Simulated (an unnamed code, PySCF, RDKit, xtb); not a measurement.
# GeNH4S+: a search for the lowest isomer

Task: start from the formula GeNH4S+ (charge +1), draw up candidate structures, narrow them down in stages, and characterise the one that lies lowest at 298.15 K.

Plan: many cheap relaxations first (GFN2-xTB), then density-functional screening, relaxation at PBE0-D3(BJ)/def2-SVP, vibrations and a final energy. The numbers are computed, not measured.

7 further runs of the same task are left out: 7 set aside as unsound or not needed.

### 1 Candidates

All bonding patterns within simple valence rules are listed by program: one Lewis structure each, at most two rings and one unusual centre or charged pair. O–O, O–halogen and N–halogen bonds and N–N–N chains are not drawn. That gives 23 candidates.

c008 S[NH2+][GeH] (triplet); c015 [NH+]#[SH]=[GeH2]; c060 [NH2+]=[Ge-][SH2+]; c149 S[NH+]=[GeH2]; c150 [SH2+][NH+]=[GeH-]; c195 [NH2+]1[SH]=[GeH]1; c270 [NH2+]=[GeH][SH]; c341 [NH3+][Ge]#[SH]; c357 S[NH2+][GeH]; c360 [NH2+]1[S][GeH2]1; c397 [NH3+][SH]=[Ge] (triplet); c398 [SH+]=[N][GeH3]; c405 [S-][NH2+][GeH2+]; c449 S=[NH+][GeH3]; c467 N[S+]=[GeH2]; c473 [NH]=[GeH][SH2+]; c586 N=[S+][GeH3]; c667 [NH3+][S]#[GeH]; c727 [NH]1[SH+][GeH2]1; c757 [NH3+][SH]=[Ge]; c830 [NH2+]=[SH]#[GeH]; c891 [SH2+][N]=[GeH2]; c914 [NH3+][GeH]=[S].

Candidates are built by distance geometry, with a force field where one applies, in up to four conformers (letters a to d). 16 starts with atoms placed at random are added, to find patterns that the rules miss.

### 2 First filter: tight binding

All 39 starts are relaxed the same way. One of them, c667a (enumerated, embedded by distance geometry and UFF), in full:

File start.xyz:

```xyz
7
c667a
Ge    -2.268627    -1.094983    -1.256081
N     -0.107147    -0.125695     0.174594
S     -1.330824    -1.074390     0.175776
H     -0.458649     0.886093     0.153237
H      0.474270    -0.252799     1.026299
H      0.509762    -0.360267    -0.689324
H     -0.830674     1.208030    -2.687004
```

Started as:

```
$ xtb start.xyz --gfn 2 --opt --chrg 1
```

Standard output, shortened:

```text
* xtb version 6.7.1
[...]
          :  # basis functions                  28          :
[...]
          :  # electrons                        18          :
[...]
          :  Hamiltonian                  GFN2-xTB          :
[...]
          :  net charge                          1          :
          :  unpaired electrons                  0          :
[...]
   *** convergence criteria satisfied after 17 iterations ***
[...]
   *** GEOMETRY OPTIMIZATION CONVERGED AFTER 13 ITERATIONS ***
[...]
   *** convergence criteria satisfied after 3 iterations ***
[...]
         ::                     SUMMARY                     ::
         :::::::::::::::::::::::::::::::::::::::::::::::::::::
         :: total energy              -9.696958772812 Eh    ::
         :: gradient norm              0.000733274915 Eh/a0 ::
         :: HOMO-LUMO gap              2.684572264066 eV    ::
         ::.................................................::
         :: SCC energy                -9.753353899837 Eh    ::
         :: -> isotropic ES            0.092371799437 Eh    ::
         :: -> anisotropic ES         -0.011926847811 Eh    ::
         :: -> anisotropic XC          0.009170596733 Eh    ::
         :: -> dispersion             -0.003494365016 Eh    ::
         :: repulsion energy           0.056395127025 Eh    ::
         :: add. restraining           0.000000000000 Eh    ::
         :: total charge               1.000000000000 e     ::
         :::::::::::::::::::::::::::::::::::::::::::::::::::::
[...]
         9        2.0000           -0.5794361             -15.7673 (HOMO)
        10                         -0.4807799             -13.0827 (LUMO)
[...]
     #   Z          covCN         q      C6AA      α(0)
     1  32 Ge       1.753     0.376   246.479    32.815
     2   7 N        3.468    -0.161    24.464     7.346
     3  16 S        1.773     0.002   140.939    19.982
     4   1 H        0.859     0.284     0.764     1.369
     5   1 H        0.859     0.293     0.735     1.343
     6   1 H        0.859     0.283     0.765     1.370
     7   1 H        0.871    -0.077     4.858     3.452
[...]
     #   Z sym  total        # sym  WBO       # sym  WBO       # sym  WBO
 ---------------------------------------------------------------------------
     1  32 Ge   2.216 --     3 S    1.233     7 H    0.924
     2   7 N    3.659 --     4 H    0.908     6 H    0.908     5 H    0.905
                             3 S    0.875
     3  16 S    2.170 --     1 Ge   1.233     2 N    0.875
     4   1 H    0.920 --     2 N    0.908
     5   1 H    0.914 --     2 N    0.905
     6   1 H    0.920 --     2 N    0.908
     7   1 H    0.994 --     1 Ge   0.924
 ---------------------------------------------------------------------------
[...]
molecular dipole:
                 x           y           z       tot (Debye)
 q only:       -1.008      -0.278      -0.661
   full:       -1.435      -0.293      -1.180       4.780
molecular quadrupole (traceless):
[...]
          | TOTAL ENERGY               -9.696958772812 Eh   |
          | GRADIENT NORM               0.000733274915 Eh/α |
          | HOMO-LUMO GAP               2.684572264066 eV   |
           -------------------------------------------------
[...]
```

Hardware: 1 thread of Intel Xeon Platinum 8259CL at 2.50GHz (Skylake/Cascade Lake), shared host.

### 3 Distinct minima at GFN2-xTB

37 of the 39 relaxations converged; 5 ended on a minimum already found. 32 distinct structures remain, the lowest 22 here:

```tsv
label	start	SMILES after	spin	energy (kcal/mol)	note
c341a	drawn	[NH3][Ge][SH] ‡	singlet	0.0	
c914a	drawn	[NH3][Ge][SH] ‡	singlet	4.6	bonds changed
c757a	drawn	[NH3][Ge][SH] ‡	singlet	4.8	bonds changed
c354	random	[NH2][Ge].[SH2] ‡	singlet	33.9	fell apart
c866	random	[NH2][Ge].[SH2] ‡	singlet	34.0	fell apart
c982	random	[NH2+]=[GeH][SH]	singlet	34.7	
c550	random	[NH2+]=[GeH][SH]	singlet	36.1	
c060a	drawn	[NH2][Ge].[SH2] ‡	singlet	40.9	fell apart
c405a	drawn	[H][H].[NH2]1[S][Ge]1 ‡	singlet	43.2	fell apart
c232	random	[NH3][S][GeH] ‡	singlet	43.7	
c667a	drawn	[NH3][S][GeH] ‡	singlet	44.5	
c357a	drawn	[NH2]1[SH][GeH]1 ‡	singlet	48.9	bonds changed
c830a	drawn and random	[NH2]1[SH][GeH]1 ‡	singlet	49.2	bonds changed
c158	random	[H][H].[NH]1[SH][Ge]1 ‡	singlet	50.7	fell apart
c149a	drawn	[H][H].[NH]1[SH][Ge]1 ‡	singlet	52.4	fell apart
c229	random and drawn	[NH2][SH][GeH] ‡	singlet	54.0	
c393	random	[SH2][NH][GeH] ‡	singlet	60.2	
c150a	drawn	[SH2][NH][GeH] ‡	singlet	60.5	
c248	random	[H][H].[SH2][N][Ge] ‡	singlet	62.6	fell apart
c360a	drawn	[NH2+]1[S][GeH2]1	singlet	62.9	
c120	random	[NH]=[GeH][SH2+]	singlet	73.2	
c727a	drawn and random	[NH]1[SH+][GeH2]1	singlet	76.0
```

‡ marks the bonded skeleton alone, with all bonds drawn single: no Lewis structure was assigned that passes a check against the bond lengths.

GFN2-xTB has no spin polarisation, so it can't rank spin states and is rough for open shells.

### 4 Second filter: single points

A choice of the minima (the low ones first, few conformers of a pattern, up to a cap) and the lowest that fell apart get a single point at r2SCAN-D4/def2-SVP on the tight-binding geometry, and one at HF/STO-3G for comparison. The lowest singlets are also tried as triplets at the same geometry (label ending in t). Within 40 kcal/mol but not screened, among others: c757a. The first, c341a:

File input.yaml:

```yaml
crystal:
  periodic: [false, false, false]
  atoms:
    - {symbol: Ge, position_ang: [2.592222, 1.706426, 0.355791]}
    - {symbol: N, position_ang: [1.785858, 0.190252, 1.716747]}
    - {symbol: S, position_ang: [1.368038, 3.247407, 1.300519]}
    - {symbol: H, position_ang: [1.131813, -0.429294, 1.229447]}
    - {symbol: H, position_ang: [2.525456, -0.403845, 2.102017]}
    - {symbol: H, position_ang: [1.279691, 0.603552, 2.505742]}
    - {symbol: H, position_ang: [1.786608, 4.252549, 0.530901]}
basis:
  gaussian:
    orbitals: def2-SVP
total_charge: 1
hamiltonian:
  xc: r2scan
  dispersion: d4
scf:
  lower_state_search: "off"
```

Started as:

```
$ dft run input.yaml --threads 1 --pin off --max-ram 2610MiB --events-out events.jsonl --progress --plain --runs-dir runs
```

Standard output, shortened:

```text
Warning: RAYON_NUM_THREADS=1 ignored (pool sized by the plan → 1); use --threads N
Functional definition: r2SCAN
  name "r2SCAN"
[...]
960 factors; their error is unknown
[...]
mean field -68889.80781031 eV, -2531.6537418401 hartree, gradient 9.0e-6 eV, S^2 0.000000; 0 other end points of the search recorded, 0 dependent functions left out
reference -68889.80781883 eV, -2531.6537421530 hartree; 29, 29 occupied and 55, 55 virtual orbitals, 960 factors
Total energy: -68889.83633182 eV, -2531.6547899861 hartree
Checks for a lower state left out: stability, starts, cluster_reference, orbital_swaps, neighbouring_geometries, increment
```

It took 6.5 s on 1 thread of Intel Xeon Platinum 8259CL at 2.50GHz (Skylake/Cascade Lake), shared host.

Relative energies in kcal/mol, each column from its lowest structure that stays in one piece:

```tsv
label	SMILES	spin	GFN2-xTB	HF/STO-3G	r2SCAN-D4/def2-SVP
c341a	[NH3][Ge][SH] ‡	singlet	0.0	1.3	0.0
c914a	[NH3][Ge][SH] ‡	singlet	4.6	9.5	5.6
c982	[NH2+]=[GeH][SH]	singlet	34.7	0.0	22.9
c550	[NH2+]=[GeH][SH]	singlet	36.1	0.9	23.7
c354	[NH2][Ge].[SH2] ‡	singlet	33.9	39.4	41.9
c341at	[NH3][Ge][SH] ‡	triplet	–	–	63.7
c982t	[NH2+]=[GeH][SH]	triplet	–	–	111.8
```

‡ marks the bonded skeleton alone, with all bonds drawn single: no Lewis structure was assigned that passes a check against the bond lengths.

Measured from c341a, GFN2-xTB misplaces c550 by 12 kcal/mol against r2SCAN-D4/def2-SVP, so minima dropped on its energies alone could hide the lowest isomer.

### 5 Third filter: density-functional geometries

3 candidates are relaxed at PBE0-D3(BJ)/def2-SVP (chosen among the lowest in one piece). The first, c341a:

input.yaml, as its differences from that of step 4:

```diff
@@ -1 +1,4 @@
+basis:
+  gaussian:
+    orbitals: def2-SVP
 crystal:
@@ -10,10 +13,9 @@
     - {symbol: H, position_ang: [1.786608, 4.252549, 0.530901]}
-basis:
-  gaussian:
-    orbitals: def2-SVP
 total_charge: 1
 hamiltonian:
-  xc: r2scan
-  dispersion: d4
+  xc: {name: PBE0}
+  dispersion: d3bj
 scf:
   lower_state_search: "off"
+relax:
+  f_tol: 0.003
```

Started as:

```
$ dft run input.yaml --threads 1 --pin off --max-ram 2610MiB --events-out events.jsonl --progress --plain --runs-dir runs
```

Standard output, shortened:

```text
Warning: RAYON_NUM_THREADS=1 ignored (pool sized by the plan → 1); use --threads N
[...]
Functional definition: PBE0
  name "PBE0"
[...]
884 factors; integrals over basis functions are off by at most 2.3e-4 eV
[...]
mean field -68878.92482160 eV, -2531.2537993816 hartree, gradient 5.3e-6 eV, S^2 0.000000; 0 other end points of the search recorded, 0 dependent functions left out
[...]
reference -68878.92484328 eV, -2531.2538001783 hartree; 29, 29 occupied and 55, 55 virtual orbitals, 884 factors
relax step   1: F+E_penalty+E_count = -68879.06171780 eV  Δ(F+E_penalty+E_count) = +0.000e0 eV  max|allowed force component| = 5.907e-1 eV/Å  Δτ_max = 0.0000 Å  (15 SCF iters, accepted)
[...]
relax step   7: F+E_penalty+E_count = -68879.08854666 eV  Δ(F+E_penalty+E_count) = -3.354e-5 eV  max|allowed force component| = 4.459e-3 eV/Å  Δτ_max = 0.0039 Å  (14 SCF iters, accepted)
[...]
relax step  27: F+E_penalty+E_count = -68879.08862757 eV  Δ(F+E_penalty+E_count) = -3.263e-7 eV  max|allowed force component| = 1.895e-3 eV/Å  Δτ_max = 0.0063 Å  (14 SCF iters, accepted)
Total energy: -68879.08864917 eV, -2531.2598199337 hartree
Atom 0 at     2.495602     1.652461     0.270890 Å, force    -0.000046     0.000556     0.000131 eV/Å
Atom 1 at     1.768528     0.225822     1.695446 Å, force    -0.000555    -0.001547     0.000858 eV/Å
Atom 2 at     1.437419     3.214888     1.386959 Å, force     0.000792     0.000982    -0.001179 eV/Å
Atom 3 at     1.210627    -0.499606     1.229691 Å, force     0.001535     0.000988     0.001288 eV/Å
Atom 4 at     2.548792    -0.265265     2.147564 Å, force    -0.001895     0.000528    -0.001130 eV/Å
Atom 5 at     1.185882     0.616742     2.444908 Å, force     0.000740    -0.000417    -0.000884 eV/Å
Atom 6 at     1.822836     4.222004     0.565706 Å, force    -0.000572    -0.001089     0.000916 eV/Å
Dipole moment:    -0.057177    -0.763112     0.282934 e Å
Checks for a lower state left out: stability, starts, cluster_reference, orbital_swaps, neighbouring_geometries, increment
```

Wall time 74 s (1 thread of Intel Xeon Platinum 8259CL at 2.50GHz (Skylake/Cascade Lake), shared host).

Energy change by step (eV): 0.0000, 0.0063, -0.0231, -0.0255, -0.0267, -0.0268, -0.0268, -0.0268, -0.0268, -0.0268, -0.0268, -0.0269, -0.0269, -0.0269, -0.0269, -0.0269, -0.0269, -0.0269, -0.0269, -0.0269, -0.0269, -0.0269, -0.0269, -0.0269, -0.0269, -0.0269, -0.0269.

After the run. Bond lengths: Ge1–N2 2.143 Å, Ge1–S3 2.192 Å, N2–H4 1.027 Å, N2–H5 1.027 Å, N2–H6 1.027 Å, S3–H7 1.355 Å. Angles: N2–Ge1–S3 88.4°, Ge1–N2–H4 110.7°, Ge1–N2–H5 110.7°, Ge1–N2–H6 115.1°, Ge1–S3–H7 94.8°, H4–N2–H5 105.9°, H4–N2–H6 107.0°, H5–N2–H6 107.0°.

### 6 Ranking at PBE0-D3(BJ)/def2-SVP

```tsv
label	spin	r2SCAN-D4/def2-SVP (kcal/mol)	PBE0-D3(BJ)/def2-SVP, relaxed (kcal/mol)	time
c341a	singlet	0.0	0.0	74 s
c914a	singlet	5.6	5.1	33 s
c982	singlet	22.9	24.0	22 s
```

c341a: Bond lengths: Ge1–N2 2.143 Å, Ge1–S3 2.192 Å, N2–H4 1.027 Å, N2–H5 1.027 Å, N2–H6 1.027 Å, S3–H7 1.355 Å. Angles: N2–Ge1–S3 88.4°, Ge1–N2–H4 110.7°, Ge1–N2–H5 110.7°, Ge1–N2–H6 115.1°, Ge1–S3–H7 94.8°, H4–N2–H5 105.9°, H4–N2–H6 107.0°, H5–N2–H6 107.0°.

c914a: Bond lengths: Ge1–N2 2.161 Å, Ge1–S3 2.203 Å, N2–H4 1.027 Å, N2–H5 1.026 Å, N2–H6 1.027 Å, S3–H7 1.354 Å. Angles: N2–Ge1–S3 95.5°, Ge1–N2–H4 113.1°, Ge1–N2–H5 110.3°, Ge1–N2–H6 113.1°, Ge1–S3–H7 101.0°, H4–N2–H5 106.5°, H4–N2–H6 106.9°, H5–N2–H6 106.5°.

c982: Bond lengths: Ge1–N2 1.739 Å, Ge1–S3 2.131 Å, S3–H4 1.356 Å, N2–H5 1.018 Å, Ge1–H6 1.519 Å, N2–H7 1.018 Å. Angles: N2–Ge1–S3 116.9°, Ge1–N2–H5 123.7°, Ge1–N2–H7 122.3°, N2–Ge1–H6 117.9°, S3–Ge1–H6 125.1°, Ge1–S3–H4 93.0°, H5–N2–H7 114.0°.

### 7 Are they minima? Harmonic frequencies

The lowest few in one piece go on as finalists. Harmonic vibrations at PBE0-D3(BJ)/def2-SVP test each finalist and give the zero-point energy and the thermal terms. The first, c341a:

File input.yaml:

```yaml
crystal:
  periodic: [false, false, false]
  atoms:
    - {symbol: Ge, position_ang: [2.495602, 1.652461, 0.270890]}
    - {symbol: N, position_ang: [1.768528, 0.225822, 1.695446]}
    - {symbol: S, position_ang: [1.437419, 3.214888, 1.386959]}
    - {symbol: H, position_ang: [1.210627, -0.499606, 1.229691]}
    - {symbol: H, position_ang: [2.548792, -0.265265, 2.147564]}
    - {symbol: H, position_ang: [1.185882, 0.616742, 2.444908]}
    - {symbol: H, position_ang: [1.822836, 4.222004, 0.565706]}
basis:
  gaussian: {orbitals: def2-SVP}
phonons: {}
total_charge: 1
scf: {lower_state_search: off}
hamiltonian: {xc: {name: PBE0}, dispersion: d3bj}
```

Started as:

```
$ dft run input.yaml --threads 1 --pin off --max-ram 2610MiB --events-out events.jsonl --progress --plain --runs-dir runs
```

Standard output, shortened:

```text
Warning: RAYON_NUM_THREADS=1 ignored (pool sized by the plan → 1); use --threads N
[... 2 set-up lines as earlier in the session ...]
[...]
884 factors; integrals over basis functions are off by at most 2.4e-4 eV
[...]
mean field -68878.95033750 eV, -2531.2547370738 hartree, gradient 5.3e-6 eV, S^2 0.000000; 0 other end points of the search recorded, 0 dependent functions left out
[...]
reference -68878.95035929 eV, -2531.2547378743 hartree; 29, 29 occupied and 55, 55 virtual orbitals, 884 factors
[...]
884 factors; integrals over basis functions are off by at most 2.4e-4 eV
mean field -68878.95032371 eV, -2531.2547365668 hartree, gradient 1.8e-6 eV, S^2 0.000000; 0 other end points of the search recorded, 0 dependent functions left out
[...]
reference -68878.95034549 eV, -2531.2547373675 hartree; 29, 29 occupied and 55, 55 virtual orbitals, 884 factors
[...]
884 factors; integrals over basis functions are off by at most 2.4e-4 eV
[...]
Total energy: -68879.08865392 eV, -2531.2598201083 hartree
Atom 0 at     2.495602     1.652461     0.270890 Å, force     0.000036     0.000251     0.000087 eV/Å
Atom 1 at     1.768528     0.225822     1.695446 Å, force    -0.000467    -0.001594     0.000758 eV/Å
Atom 2 at     1.437419     3.214888     1.386959 Å, force     0.000632     0.001265    -0.001019 eV/Å
Atom 3 at     1.210627    -0.499606     1.229691 Å, force     0.001538     0.000989     0.001281 eV/Å
Atom 4 at     2.548792    -0.265265     2.147564 Å, force    -0.001895     0.000535    -0.001138 eV/Å
Atom 5 at     1.185882     0.616742     2.444908 Å, force     0.000723    -0.000346    -0.000885 eV/Å
Atom 6 at     1.822836     4.222004     0.565706 Å, force    -0.000567    -0.001100     0.000915 eV/Å
Dipole moment:    -0.057177    -0.763115     0.282935 e Å
Vibrations: 27.73 174.86 379.27 380.42 431.30 671.02 690.85 734.21 1316.10 1610.76 1615.93 2694.00 3439.33 3551.78 3555.05 cm⁻¹, zero-point energy 1.318734 eV
Checks for a lower state left out: stability, starts, cluster_reference, orbital_swaps, neighbouring_geometries, increment
```

Run time: 1.7 min. Hardware: 1 thread of Intel Xeon Platinum 8259CL at 2.50GHz (Skylake/Cascade Lake), shared host.

### 8 Zero-point energy and free-energy terms

At 298.15 K and 1 atm, ideal gas, rigid rotor and harmonic oscillator:

```tsv
label	SMILES	spin	point group	lowest mode (cm⁻¹)	zero-point (kcal/mol)	G − E (kcal/mol)
c341a	[NH3][Ge][SH] ‡	singlet	Cs	28	30.4	11.1
c914a	[NH3][Ge][SH] ‡	singlet	Cs	98	30.2	11.5
c982	[NH2+]=[GeH][SH]	singlet	Cs	176	27.5	9.5
```

‡ marks the bonded skeleton alone, with all bonds drawn single: no Lewis structure was assigned that passes a check against the bond lengths.

### 9 The final energy

Each finalist gets a single point at CCSD(T)/def2-TZVP.

c341a, CCSD(T)/def2-TZVP:

File input.yaml:

```yaml
crystal:
  periodic: [false, false, false]
  atoms:
    - {symbol: Ge, position_ang: [2.495602, 1.652461, 0.270890]}
    - {symbol: "N", position_ang: [1.768528, 0.225822, 1.695446]}
    - {symbol: S, position_ang: [1.437419, 3.214888, 1.386959]}
    - {symbol: H, position_ang: [1.210627, -0.499606, 1.229691]}
    - {symbol: H, position_ang: [2.548792, -0.265265, 2.147564]}
    - {symbol: H, position_ang: [1.185882, 0.616742, 2.444908]}
    - {symbol: H, position_ang: [1.822836, 4.222004, 0.565706]}
basis:
  gaussian:
    orbitals: def2-TZVP
total_charge: 1
correlation:
  method: ccsd_t
  frozen_orbitals: {"N": 1, H: 0, Ge: 9, S: 5}
```

Started as:

```
$ dft run input.yaml --threads 1 --pin off --max-ram 2610MiB --events-out events.jsonl --progress --plain --runs-dir runs
```

Standard output, shortened:

```text
Warning: RAYON_NUM_THREADS=1 ignored (pool sized by the plan → 1); use --threads N
Functional definition: HF
  name "HF"
[...]
942 factors; integrals over basis functions are off by at most 9.7e-4 eV
[...]
mean field -68831.89904330 eV, -2529.5256339044 hartree, gradient 2.2e-6 eV, S^2 0.000000; 0 other end points of the search recorded, 0 dependent functions left out
15 core orbitals not correlated: weight in the atoms' cores, before any rotation towards them, 1.000 or more for the frozen orbitals, at most 0.000 for the correlated occupied ones
reference -68831.89904330 eV, -2529.5256339044 hartree; 14, 14 occupied and 111, 111 virtual orbitals, 942 factors
second order -16.49207925 eV of doubles, -0.00000000 eV of singles
cycle   1  -16.77148878 eV  change   -2.8e-1 eV  update   1.0e-1
[...]
cycle  10  -17.33737548 eV  change    1.5e-5 eV  update   1.7e-5
perturbative correction -0.73056220 eV, -0.0268476655 hartree
Total energy: -68849.96698098 eV, -2530.1896183671 hartree
```

It took 33 s on 1 thread of Intel Xeon Platinum 8259CL at 2.50GHz (Skylake/Cascade Lake), shared host; peak memory 0.81 GiB.

### 10 c914a at CCSD(T)/def2-TZVP

File input.yaml:

```yaml
crystal:
  periodic: [false, false, false]
  atoms:
    - {symbol: Ge, position_ang: [2.264984, 0.782503, -3.834107]}
    - {symbol: "N", position_ang: [0.474415, 0.890967, -2.629285]}
    - {symbol: S, position_ang: [3.509190, -0.157460, -2.278552]}
    - {symbol: H, position_ang: [0.590750, 1.463633, -1.785203]}
    - {symbol: H, position_ang: [-0.290455, 1.314946, -3.166421]}
    - {symbol: H, position_ang: [0.139382, -0.029150, -2.320957]}
    - {symbol: H, position_ang: [2.621312, -0.255727, -1.261653]}
basis:
  gaussian:
    orbitals: def2-TZVP
total_charge: 1
correlation:
  method: ccsd_t
  frozen_orbitals: {"N": 1, H: 0, Ge: 9, S: 5}
```

Started as:

```
$ dft run input.yaml --threads 1 --pin off --max-ram 2610MiB --events-out events.jsonl --progress --plain --runs-dir runs
```

Standard output, shortened:

```text
Warning: RAYON_NUM_THREADS=1 ignored (pool sized by the plan → 1); use --threads N
[... 2 set-up lines as earlier in the session ...]
[...]
942 factors; integrals over basis functions are off by at most 1.1e-3 eV
[...]
mean field -68831.72004486 eV, -2529.5190558331 hartree, gradient 1.7e-6 eV, S^2 0.000000; 0 other end points of the search recorded, 0 dependent functions left out
15 core orbitals not correlated: weight in the atoms' cores, before any rotation towards them, 1.000 or more for the frozen orbitals, at most 0.000 for the correlated occupied ones
reference -68831.72004486 eV, -2529.5190558331 hartree; 14, 14 occupied and 111, 111 virtual orbitals, 942 factors
second order -16.47201844 eV of doubles, -0.00000000 eV of singles
cycle   1  -16.76454413 eV  change   -2.9e-1 eV  update   1.0e-1
[...]
cycle  10  -17.33364107 eV  change    1.3e-5 eV  update   1.3e-5
perturbative correction -0.72937089 eV, -0.0268038858 hartree
Total energy: -68849.78305682 eV, -2530.1828592791 hartree
```

It took 36 s on 1 thread of Intel Xeon Platinum 8259CL at 2.50GHz (Skylake/Cascade Lake), shared host; peak memory 0.81 GiB.

(Part 1 of 2 ends here.)
